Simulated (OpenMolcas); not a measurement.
**Ag⁵⁺ among point charges: CASSCF and CASPT2 levels and susceptibility**

Aim: the splitting of the states of Ag⁵⁺ in the field of 6 point charges, its lowest levels with spin-orbit coupling and its magnetic susceptibility.

Method: state-averaged CASSCF and CASPT2, spin-orbit coupling by RASSI with atomic mean-field integrals. Code: OpenMolcas 26.06.

## 1. Starting point

- Species: Ag⁵⁺ (silver, Z = 47, 42 electrons)
- Basis: ANO-RCC-VDZP [6s5p3d1f], 43 functions
- Scalar Hamiltonian: DKH2, point nucleus
- Inactive shells: 1s 2s 2p 3s 3p 3d 4s 4p
- Active space: 6 electrons in 5 orbitals (4d)
- Some configurations of this space: 4d6
- Orbitals: optimised for each spin and parity, averaged over all roots

Outer shells as boxes (Hund's rule):

4d6
```
4d [↑↓][↑ ][↑ ][↑ ][↑ ]
```

The ion sits among 6 point charges of -1.7 e arranged as a tetragonal octahedron (D4h), 1.77 Å from the ion, with the axial distance 1.929 Å.

Each step is its own input file, run in one work folder so that later steps find the files of earlier ones. Labels, J, g values, rates, χT and fits are worked out afterwards by a script from the matrices that RASSI stores. The input lists half of the charges; inversion (Group=XYZ) makes the rest.

## 2. GATEWAY and SEWARD: basis and integrals

a.inp reads:

```
&GATEWAY
Coord
1

Ag 0.0 0.0 0.0
Basis=ANO-RCC-VDZP
Group=XYZ
NoMove
AngMom=0.0 0.0 0.0
AMFI
XField
3 Angstrom 0
1.770000 0.000000 0.000000 -1.700000
0.000000 1.770000 0.000000 -1.700000
0.000000 0.000000 1.929300 -1.700000
&SEWARD
```

On the command line:

```sh
OMP_NUM_THREADS=1 MOLCAS_MEM=1689 MOLCAS_PROJECT=a pymolcas a.inp > a.log
```

The log of the run:

```text
Basis set label: AG.ANO-RCC...6S5P3D1F.

      Electronic valence basis set:
      ------------------
      Associated Effective Charge  47.000000 au
      Associated Actual Charge     47.000000 au
      Nuclear Model: Point charge

      Shell  nPrim  nBasis  Cartesian Spherical Contaminant
         s      21       6        X
         p      18       5        X
         d      13       3                 X
         f       6       1                 X
                  Relativistic Douglas-Kroll-Hess integrals:
                    - DKH order of Hamiltonian: 2
                    - DKH order of Properties : 0
                  Atomic mean-field integrals
```

## 3. Reference wave functions, quintets of even parity, 5 roots

a.inp reads:

```
&RASSCF
FileOrb=start.orb
Symmetry=1
Spin=5
nActEl=6 0 0
Inactive=9 9
Ras2=5 0
CIRoot=5 5 1
SDav=5
CIMx=300
Iter=120 100
PrWF=0.3
OrbListing=Nothing
MaxOrb=0
>>> COPY $Project.JobIph JOB001
```

start.orb holds the contracted functions of the basis, ordered by shell, or the orbitals of the step before.

The log of the run, shortened:

```text
[...]
      Number of active orbitals                  5
[...]
      Spin quantum number                      2.0
[...]
      Active orbitals                            5   0
[...]
      Number of CSFs                             5
      Number of root(s) required                 5
[...]
      Convergence after  7 iterations
[...]
      Natural orbitals and occupation numbers for root  1
      sym 1:   1.000000   1.000000   1.000000   2.000000   1.000000
      Natural orbitals and occupation numbers for root  2
      sym 1:   1.000000   2.000000   1.000000   1.000000   1.000000
      Natural orbitals and occupation numbers for root  3
      sym 1:   2.000000   1.000000   1.000000   1.000000   1.000000
::    RASSCF root number  1 Total energy:  -5320.31035872
::    RASSCF root number  2 Total energy:  -5320.31035872
::    RASSCF root number  3 Total energy:  -5320.29962904
::    RASSCF root number  4 Total energy:  -5320.28775958
::    RASSCF root number  5 Total energy:  -5320.26667182
```

## 4. CASSCF: triplets of even parity, 45 roots

a.inp reads:

```
&RASSCF
FileOrb=start.orb
Symmetry=1
Spin=3
nActEl=6 0 0
Inactive=9 9
Ras2=5 0
CIRoot=45 45 1
SDav=45
CIMx=300
Iter=120 100
PrWF=0.3
OrbListing=Nothing
MaxOrb=0
>>> COPY $Project.JobIph JOB002
```

The log of the run, shortened:

```text
[...]
      Number of active orbitals                  5
[...]
      Spin quantum number                      1.0
[...]
      Active orbitals                            5   0
[...]
      Number of CSFs                            45
      Number of root(s) required                45
[...]
      Convergence after  7 iterations
[...]
      Natural orbitals and occupation numbers for root  1
      sym 1:   1.094294   1.006837   1.873552   1.879841   0.145477
      Natural orbitals and occupation numbers for root  2
      sym 1:   1.873552   1.006837   1.094294   1.879841   0.145477
      Natural orbitals and occupation numbers for root  3
      sym 1:   1.889877   0.141407   1.889877   1.051717   1.027122
::    RASSCF root number  1 Total energy:  -5320.22358197
::    RASSCF root number  2 Total energy:  -5320.22358197
::    RASSCF root number  3 Total energy:  -5320.21653214
[...]
::    RASSCF root number 27 Total energy:  -5320.15112843
::    RASSCF root number 28 Total energy:  -5320.14227723
::    RASSCF root number 29 Total energy:  -5320.14042587
::    RASSCF root number 30 Total energy:  -5320.14042587
```

## 5. CASSCF: singlets of even parity, 50 roots

a.inp reads:

```
&RASSCF
FileOrb=start.orb
Symmetry=1
Spin=1
nActEl=6 0 0
Inactive=9 9
Ras2=5 0
CIRoot=50 50 1
SDav=50
CIMx=300
Iter=120 100
PrWF=0.3
OrbListing=Nothing
MaxOrb=0
>>> COPY $Project.JobIph JOB003
```

The log of the run, shortened:

```text
[...]
      Number of active orbitals                  5
[...]
      Spin quantum number                      0.0
[...]
      Active orbitals                            5   0
[...]
      Number of CSFs                            50
      Number of root(s) required                50
[...]
      Convergence after  7 iterations
[...]
      Natural orbitals and occupation numbers for root  1
      sym 1:   0.089252   1.928823   1.921971   1.928823   0.131132
      Natural orbitals and occupation numbers for root  2
      sym 1:   1.143567   1.932057   0.879797   1.828341   0.216239
      Natural orbitals and occupation numbers for root  3
      sym 1:   1.932057   0.879797   1.828341   1.143567   0.216239
::    RASSCF root number  1 Total energy:  -5320.19246151
::    RASSCF root number  2 Total energy:  -5320.17457254
::    RASSCF root number  3 Total energy:  -5320.17457254
[...]
::    RASSCF root number 27 Total energy:  -5320.08281815
::    RASSCF root number 28 Total energy:  -5320.07267762
::    RASSCF root number 29 Total energy:  -5320.06857279
::    RASSCF root number 30 Total energy:  -5320.06857279
```

## 6. State interaction with spin-orbit coupling

a.inp reads:

```
&RASSI
NrOfJobIphs=3 5 45 50
1 2 3 4 5
1 2 3 4 5 6 7 8 9 10 11 12 13 14 15 16 17 18 19 20 21 22 23 24 25 26 27
28 29 30 31 32 33 34 35 36 37 38 39 40 41 42 43 44 45
1 2 3 4 5 6 7 8 9 10 11 12 13 14 15 16 17 18 19 20 21 22 23 24 25 26 27
28 29 30 31 32 33 34 35 36 37 38 39 40 41 42 43 44 45 46 47 48 49 50
IphNames
JOB001
JOB002
JOB003
EJob
SpinOrbit
DIPRint=1.0
SOCoupling=1000.0
Subsets=2
Property=9
'ANGMOM' 1 'ANGMOM' 2 'ANGMOM' 3 'MLTPL  1' 1 'MLTPL  1' 2 'MLTPL  1' 3
'AMFI' 1 'AMFI' 2 'AMFI' 3
SOProperty=3
'ANGMOM' 1 'ANGMOM' 2 'ANGMOM' 3
```

The log of the run:

```text
SPIN-FREE ENERGIES:
  (Shifted by EMIN (a.u.) =      -5320.3103587250)

 SF State       Relative EMIN(au)   Rel lowest level(eV)    D:o, cm**(-1)      L_eff

     1             0.0000000000        0.0000000000              0.0000         2.0
     2             0.0000000000        0.0000000000              0.0000         2.0
     3             0.0107296808        0.2919694887           2354.8927         2.0
     4             0.0225991430        0.6149540079           4959.9386         2.0
     5             0.0436869062        1.1887812778           9588.1676         2.0
     6             0.0867767515        2.3613157019          19045.2955         4.1
     7             0.0867767515        2.3613157019          19045.2955         4.1
     8             0.0938265838        2.5531514116          20592.5549         4.2
     9             0.0957703704        2.6060445403          21019.1667         4.3
    10             0.1046562982        2.8478429530          22969.4025         4.7
    11             0.1046562982        2.8478429530          22969.4025         4.7
    12             0.1074534238        2.9239566180          23583.3006         4.3
    13             0.1108077463        3.0152323834          24319.4893         4.5
    14             0.1108077463        3.0152323834          24319.4893         4.5
    51             0.1178972104        3.2081465303          25875.4468         4.9
    15             0.1184637681        3.2235633487          25999.7918         4.6
    17             0.1226279013        3.3368751869          26913.7134         3.5
    16             0.1226279013        3.3368751869          26913.7134         3.5
    18             0.1248052979        3.3961251669          27391.5968         4.9
    19             0.1261621967        3.4330482640          27689.4016         4.4
    20             0.1275956157        3.4720535814          28004.0007         3.0
    22             0.1322852476        3.5996649678          29033.2560         3.2
    21             0.1322852476        3.5996649678          29033.2560         3.2
    52             0.1357861891        3.6949304388          29801.6238         5.3
    53             0.1357861891        3.6949304388          29801.6238         5.3
    23             0.1401001537        3.8123193957          30748.4296         4.0
    24             0.1401001537        3.8123193957          30748.4296         4.0
    25             0.1401474148        3.8136054351          30758.8022         3.2
    54             0.1407175518        3.8291196537          30883.9328         5.5
    26             0.1428171453        3.8862525037          31344.7403         3.4
    27             0.1428171453        3.8862525037          31344.7403         3.4
    28             0.1434407542        3.9032217672          31481.6067         3.3
    29             0.1453480416        3.9551216994          31900.2078         4.0
    30             0.1532383156        4.1698269936          33631.9228         4.3
    55             0.1560977250        4.2476354868          34259.4906         5.9
    56             0.1560977250        4.2476354868          34259.4906         5.9
    57             0.1570896665        4.2746275895          34477.1966         5.9
    31             0.1574608390        4.2847277074          34558.6596         4.2
    58             0.1587785690        4.3205849681          34847.8679         4.9
    32             0.1592302909        4.3328769472          34947.0094         3.9
Eigenvalues of complex Hamiltonian:
   -----------------------------------
  (Shifted by EMIN (a.u.) =      -5320.3103587250)

 SO State       Relative EMIN(au)   Rel lowest level(eV)    D:o, cm**(-1)     J-value

     1            -0.0102377779        0.0000000000              0.0000         3.4
     2            -0.0099649740        0.0074233740             59.8735         2.7
     3            -0.0099649740        0.0074233740             59.8735         2.7
     4            -0.0091912455        0.0284775978            229.6873         3.2
     5            -0.0082693019        0.0535649603            432.0305         3.5
     6            -0.0082693019        0.0535649603            432.0305         3.5
     7            -0.0075957630        0.0718928880            579.8552         3.7
     8            -0.0009572513        0.2525359931           2036.8401         2.8
     9             0.0011519624        0.3099306234           2499.7591         2.5
    10             0.0011519624        0.3099306234           2499.7591         2.5
    11             0.0033842019        0.3706729540           2989.6790         1.6
    12             0.0039426913        0.3858702244           3112.2532         1.5
    13             0.0088197975        0.5185830456           4182.6543         1.7
    14             0.0088197975        0.5185830456           4182.6543         1.7
    15             0.0099959633        0.5505881474           4440.7929         2.0
    16             0.0211428823        0.8539112648           6887.2588         2.0
    17             0.0211940440        0.8553034468           6898.4875         1.9
    18             0.0229285996        0.9025031100           7279.1785         1.9
    19             0.0229285996        0.9025031100           7279.1785         1.9
    20             0.0232362034        0.9108734347           7346.6897         1.9
    21             0.0412155144        1.4001154099          11292.6924         2.1
    22             0.0416928992        1.4131057137          11397.4662         2.0
    23             0.0416928992        1.4131057137          11397.4662         2.0
    24             0.0428795561        1.4453962913          11657.9073         1.4
    25             0.0430179569        1.4491623693          11688.2828         1.4
    26             0.0750348501        2.3203864163          18715.1786         3.1
    27             0.0755483188        2.3343586133          18827.8720         3.3
    28             0.0788922501        2.4253516194          19561.7800         2.3
    29             0.0789721074        2.4275246452          19579.3067         3.6
    30             0.0789721074        2.4275246452          19579.3067         3.6
    31             0.0842036449        2.5698820328          20727.4964         4.2
    32             0.0877462530        2.6662813122          21505.0091         4.1
    33             0.0877462530        2.6662813122          21505.0091         4.1
    34             0.0901892736        2.7327592898          22041.1901         2.8
    35             0.0912292009        2.7610571519          22269.4278         3.8
    36             0.0933544735        2.8188887652          22735.8712         3.7
    37             0.0933544735        2.8188887652          22735.8712         3.7
    38             0.0944790932        2.8494912256          22982.6967         3.2
    39             0.0979570529        2.9441313303          23746.0206         4.5
    40             0.0979570529        2.9441313304          23746.0206         4.5
    41             0.0988493193        2.9684111369          23941.8504         3.6
Weights of the five most important spin-orbit-free states for each spin-orbit state.

 SO State  Total energy (au)           Spin-free states, spin, and weights
 -------------------------------------------------------------------------------------------------------
    1        -0.010238       1 2.0  0.4109    2 2.0  0.4109    3 2.0  0.1066    4 2.0  0.0455   25 1.0  0.0096
    2        -0.009965       2 2.0  0.4358    1 2.0  0.4341    3 2.0  0.0935   25 1.0  0.0097    5 2.0  0.0078
    3        -0.009965       1 2.0  0.4358    2 2.0  0.4341    3 2.0  0.0935   25 1.0  0.0097    5 2.0  0.0078
    4        -0.009191       2 2.0  0.4478    1 2.0  0.4478    4 2.0  0.0517    5 2.0  0.0177    6 1.0  0.0057
    5        -0.008269       2 2.0  0.4525    1 2.0  0.3928    4 2.0  0.1017    3 2.0  0.0112    5 2.0  0.0092
    6        -0.008269       1 2.0  0.4525    2 2.0  0.3928    4 2.0  0.1017    3 2.0  0.0112    5 2.0  0.0092
    7        -0.007596       1 2.0  0.3896    2 2.0  0.3896    4 2.0  0.1522    3 2.0  0.0332    8 1.0  0.0098
    8        -0.000957       1 2.0  0.4153    2 2.0  0.4153    3 2.0  0.1537   39 1.0  0.0020   27 1.0  0.0012
    9         0.001152       2 2.0  0.4686    1 2.0  0.4677    4 2.0  0.0291    3 2.0  0.0115    8 1.0  0.0084
   10         0.001152       1 2.0  0.4686    2 2.0  0.4677    4 2.0  0.0291    3 2.0  0.0115    8 1.0  0.0084
   11         0.003384       3 2.0  0.8462    5 2.0  0.0864    4 2.0  0.0093    2 2.0  0.0086    1 2.0  0.0086
   12         0.003943       3 2.0  0.7276    5 2.0  0.0905    1 2.0  0.0714    2 2.0  0.0714    7 1.0  0.0067
```

Time for these steps: 19 s (1 thread of Arm Neoverse V2, shared host).

Spin-free states, with their symmetry labels:

```
state  degeneracy  E (cm-1)  free-ion L (%)
   5E           2         0         D (100)
  5B2           1      2355         D (100)
  5A1           1      4960         D (100)
  5B1           1      9588         D (100)
   3E           2     19045          H (59)
  3A2           1     20593          H (63)
  3B2           1     21019          H (53)
   3E           2     22969          H (83)
  3A2           1     23583          H (60)
   3E           2     24319          H (66)
  1A1           1     25875          G (48)
  3B1           1     26000          H (61)
   3E           2     26914          G (57)
  3A1           1     27392          H (92)
  3B2           1     27689          G (48)
  3A2           1     28004          P (54)
   3E           2     29033          G (39)
   1E           2     29802          I (64)
   3E           2     30748          H (42)
  3B1           1     30759          F (84)
  1A2           1     30884          I (70)
   3E           2     31345          F (59)
  3B2           1     31482          F (78)
  3A1           1     31900          G (95)
```

With spin-orbit coupling:

```
E (cm-1)  Degeneracy  Label  2S+1               g
     0.0           1     B2     5                
    59.9           2      E     5  0.00 0.00 8.64
   229.7           1     B1     5                
   432.0           2      E     5  0.00 0.00 1.27
   579.9           1     A1     5                
    2037           1     A2     5                
    2500           2      E     5  0.00 0.00 5.38
    2990           1     A1     5                
    3112           1     A2     5                
    4183           2      E     5  0.00 0.00 5.17
    4441           1     B2     5                
    6887           1     B1     5                
    6898           1     B2     5                
    7279           2      E     5  0.00 0.00 3.90
    7347           1     A1     5                
   11293           1     B1     5                
   11397           2      E     5  0.00 0.00 2.69
   11658           1     A1     5                
   11688           1     A2     5                
   18715           1     B1     3                
   18828           1     A1     3                
   19562           1     B2     3                
   19579           2      E     3  0.00 0.00 1.64
   20727           1     A1     3
```

The table of states holds 24 of 76 computed; the rest, higher up, is left out. Principal g values are given for doublets only; a zero marks a field direction without first-order Zeeman splitting.

Powder χT (cm³ K/mol): 0.15 at 2 K, 0.37 at 5 K, 0.74 at 10 K, 1.49 at 20 K, 2.98 at 50 K, 3.78 at 100 K, 4.10 at 150 K, 4.28 at 200 K, 4.40 at 250 K, 4.48 at 300 K.

Orbitals of the lowest block (energies include the constant potential of the surroundings):

```
shell     space  energy (hartree)  mean occupation  ⟨r²⟩ (bohr²)
   1s  inactive         -941.8513            2.000       0.00127
   2s  inactive         -141.7625            2.000        0.0213
   2p  inactive         -126.9865            6.000        0.0169
   3s  inactive          -27.2527            2.000         0.154
   3p  inactive          -22.2617            6.000         0.155
   3d  inactive          -14.3633           10.000         0.141
   4s  inactive           -4.0429            2.000         0.940
   4p  inactive           -2.4557            6.000          1.07
   4d      RAS2                              6.000          1.59
```

[end of part 1 of 2]
